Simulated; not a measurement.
**MgTe: response at fixed volumes**

Computed with an electronic-structure code (DFT LDA, scalar-relativistic, plane waves, PAW, unless a step's input says otherwise).

## Step 1: The structure to begin with

It takes space group Pm-3m (No. 221, cubic). The conventional cell has a = 3.655 Å, b = 3.655 Å, c = 3.655 Å, α = 90.00°, β = 90.00°, γ = 90.00°. Around Mg (site symmetry m-3m) lie 8 Te at 3.17 Å. Te (site symmetry m-3m) is surrounded by 8 Mg at 3.17 Å.

Structure file:

```cif
data_structure
_symmetry_space_group_name_H-M 'Pm-3m'
_symmetry_Int_Tables_number 221
_cell_length_a 3.6548
_cell_length_b 3.6548
_cell_length_c 3.6548
_cell_angle_alpha 90.000
_cell_angle_beta 90.000
_cell_angle_gamma 90.000
_cell_volume 48.82
loop_
_atom_site_label
_atom_site_type_symbol
_atom_site_symmetry_multiplicity
_atom_site_Wyckoff_symbol
_atom_site_fract_x
_atom_site_fract_y
_atom_site_fract_z
_atom_site_occupancy
Mg1 Mg 1 a 0.00000 0.00000 0.00000 1
Te1 Te 1 b 0.50000 0.50000 0.50000 1
```

This is a trial structure built by rule; it need not be a known or stable form of this composition.

This is a trial structure, the caesium chloride prototype, and another one may lie lower.

## Step 2: Single point at 1.024 V0

input.yaml reads:

```yaml
crystal:
  lattice:
    - [3.6548, 0.0, 0.0]
    - [0.0, 3.6548, 0.0]
    - [0.0, 0.0, 3.6548]
  atoms:
    - { symbol: Mg, position: [0.0, 0.0, 0.0] }
    - { symbol: Te, position: [0.5, 0.5, 0.5] }
basis:
  ecutwfc: 420
kpoints:
  mp_grid: { grid: [12, 12, 12] }
hamiltonian:
  xc: lda
scf:
  occupations: { method: fermi_dirac, width: 0.15 }
output:
  forces: true
  stress: true
  eigenvalues: true
```

The run is started by

```sh
$ dft run input.yaml --threads 1 --pin off --max-ram 2560MiB --backend cpu --events-out ev --progress --plain --runs-dir out
```

**Question.** How long does this run take on 1 thread of Intel Xeon at 2.50GHz (Skylake/Cascade Lake), shared host, and how much memory does it need?

About 8.5 s, with a peak of 0.36 GiB.
